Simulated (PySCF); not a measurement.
# SnHClOF2 (SMILES [OH][Sn]([F])([F])[Cl]) at 3 levels

We compute a comparison of 3 runs (HF/STO-3G, PBE/def2-SVP, wB97X/def2-SVP) of SnHClOF2. The job is set up through a Python script.

Program for the calculation: PySCF 2.14.0.

## (1) Starting point

SnHClOF2 has 6 atoms, charge 0, and is taken as a singlet. As SMILES, `[OH][Sn]([F])([F])[Cl]`. The shape is that of a PBE0-D4/def2-TZVP optimisation. This is one conformer, not always the lowest.

Bond lengths: O1–Sn2 1.922 Å, Sn2–F3 1.884 Å, Sn2–F4 1.892 Å, Sn2–Cl5 2.279 Å, O1–H6 0.962 Å. Angles: O1–Sn2–F3 106.5°, O1–Sn2–F4 110.4°, O1–Sn2–Cl5 114.9°, F3–Sn2–F4 106.2°, F3–Sn2–Cl5 110.3°, F4–Sn2–Cl5 108.2°, Sn2–O1–H6 113.6°.

## (2) Energy and gradient at HF/STO-3G (run 1)

Input file run.py:

```python
import pyscf.grad
from pyscf import gto, scf

mol = gto.Mole()
mol.atom = '''
O       -0.464000       0.283900       1.476300
Sn       0.252400      -0.175700      -0.247500
F        1.982500      -0.856500       0.056700
F       -0.743300      -1.587100      -1.019700
Cl       0.329400       1.540600      -1.744400
H       -1.315000       0.730600       1.432500
'''
mol.spin = 0
mol.verbose = 4
mol.basis = 'sto-3g'
mol.max_memory = 1860
mol.build()

myscf = scf.RHF(mol)
myscf.conv_tol = 1e-10
myscf.kernel()
if not myscf.converged:
    myscf = myscf.newton().run(myscf.mo_coeff, myscf.mo_occ)

e_final = myscf.e_tot
print('Final energy', e_final)
grad = myscf.Gradients().kernel()
myscf.analyze()
```

On the command line:

```console
OMP_NUM_THREADS=1 python run.py
```

The program printed:

```text
PySCF version 2.14.0

[... 77 lines left out ...]
One-electron Energy =               -10626.459433270571026
[... 12 lines left out ...]
MO #8   energy= -26.7025017598381  occ= 2
[... 10 lines left out ...]
MO #19  energy= -10.3204477450558  occ= 2
[... 10 lines left out ...]
MO #30  energy= -1.04403615158973  occ= 2
[... 10 lines left out ...]
MO #41  energy= -0.431592402474071 occ= 2
[... 10 lines left out ...]
MO #52  energy= 0.693208473723734  occ= 0
[... 61 lines left out ...]
Dipole moment(X, Y, Z, Debye): -1.28929, -0.43377,  1.22075
```

Run time: 8.7 s. Hardware: 1 thread of Intel Xeon at 2.70GHz, shared host; peak memory 0.13 GiB.

## (3) Energy and gradient at PBE/def2-SVP (core potential) (run 2)

Input file input.py:

```python
import pyscf.grad
from pyscf import gto, dft

system = gto.M(
    atom='''
O       -0.464000       0.283900       1.476300
Sn       0.252400      -0.175700      -0.247500
F        1.982500      -0.856500       0.056700
F       -0.743300      -1.587100      -1.019700
Cl       0.329400       1.540600      -1.744400
H       -1.315000       0.730600       1.432500
''',
    max_memory=1860,
    ecp={'Sn': 'def2-svp'},
    verbose=4,
    basis='def2-svp',
)

ks = dft.RKS(system)
ks.xc = 'pbe'
ks.conv_tol = 1e-10
ks.grids.level = 5
ks.kernel()
if not ks.converged:
    ks = ks.newton().run(ks.mo_coeff, ks.mo_occ)

e_final = ks.e_tot
print('E(%s) = %.9f' % ('PBE', e_final))
grad = ks.Gradients().kernel()
dip = ks.dip_moment()
pop, q = ks.mulliken_pop()
```

On the command line:

```console
OMP_NUM_THREADS=1 python input.py
```

The program printed:

```text
PySCF version 2.14.0

[... 85 lines left out ...]
converged SCF energy = -949.285479783333
[... 14 lines left out ...]
Dipole moment(X, Y, Z, Debye): -1.76727,  1.81311,  0.43813
[... 98 lines left out ...]
charge of    5H =      0.20061
```

Wall time 37 s (1 thread of Intel Xeon at 2.70GHz, shared host); peak memory 0.89 GiB.

## (4) Energy and forces at wB97X/def2-SVP (core potential) (run 3)

Input file geometry.xyz:

```xyz
6
ClF2HOSn
O     -0.464000     0.283900     1.476300
Sn     0.252400    -0.175700    -0.247500
F      1.982500    -0.856500     0.056700
F     -0.743300    -1.587100    -1.019700
Cl     0.329400     1.540600    -1.744400
H     -1.315000     0.730600     1.432500
```

Input file calc.py:

```python
import pyscf.grad
from pyscf import gto, dft

system = gto.M(
    atom='geometry.xyz',
    verbose=4,
    max_memory=1860,
    basis='def2-svp',
    ecp={'Sn': 'def2-svp'},
    spin=0,
    charge=0,
)

mf = dft.RKS(system, xc='wb97x')
mf.grids.level = 5
mf.conv_tol = 1e-10
mf.kernel()
if not mf.converged:
    mf = mf.newton().run(mf.mo_coeff, mf.mo_occ)

etot = mf.e_tot
print(f'total energy: {etot:.8f} hartree')
grad = mf.Gradients().kernel()
mf.analyze()
```

On the command line:

```console
OMP_NUM_THREADS=1 python calc.py
```

The program printed:

```text
PySCF version 2.14.0

[... 106 lines left out ...]
MO #6   energy= -7.34244040031256  occ= 2
[... 16 lines left out ...]
MO #23  energy= -0.60840994510607  occ= 2
[... 16 lines left out ...]
MO #40  energy= 0.314273029689287  occ= 0
[... 16 lines left out ...]
MO #57  energy= 1.08522406577331   occ= 0
[... 16 lines left out ...]
MO #74  energy= 2.83448531124516   occ= 0
[... 16 lines left out ...]
MO #91  energy= 52.6188544828094   occ= 0
[... 100 lines left out ...]
Dipole moment(X, Y, Z, Debye): -1.85120,  1.92565,  0.36495
```

Wall time 59 s (1 thread of Intel Xeon at 2.70GHz, shared host); peak memory 0.89 GiB.

## (5) The series

| run | level | core potential | integration grid | energy (Eh) | dipole moment (D) | HOMO energy (eV) | LUMO energy (eV) | wall time |
| --- | --- | --- | --- | --- | --- | --- | --- | --- |
| 1 | HF/STO-3G | – | – | -6688.472276 | 1.83 | -9.95 | 6.98 | 8.7 s |
| 2 | PBE/def2-SVP (core potential) | def2-svp | 5 | -949.285480 | 2.57 | -8.03 | -3.59 | 37 s |
| 3 | wB97X/def2-SVP (core potential) | def2-svp | 5 | -949.722753 | 2.70 | -12.34 | -0.49 | 59 s |

## (6) What came out

| quantity | value |
| --- | --- |
| run 3: total energy | -949.72275 Eh |
| run 3: dipole moment | 2.70 D |
| run 3: HOMO energy | -12.34 eV |
| run 3: LUMO energy | -0.49 eV |
| run 3: HOMO–LUMO gap | 11.85 eV |
| run 3: largest force on an atom | 0.690 eV/Å |

The dipole moment (its size) runs from 1.83 D (HF/STO-3G) to 2.70 D (wB97X/def2-SVP). The two ends differ in method and basis and core potential. The HOMO–LUMO gap runs from 4.44 eV (PBE/def2-SVP) to 16.93 eV (HF/STO-3G). Totals of different functionals can't be ranked against each other. Some runs of one species differ in core potentials or relativity; totals across that change don't compare. In run 1 the basis is minimal, so the values are rough. In run 1 relativity is left out where basis or elements ask for it. All runs together took 1.7 min, the longest 59 s.
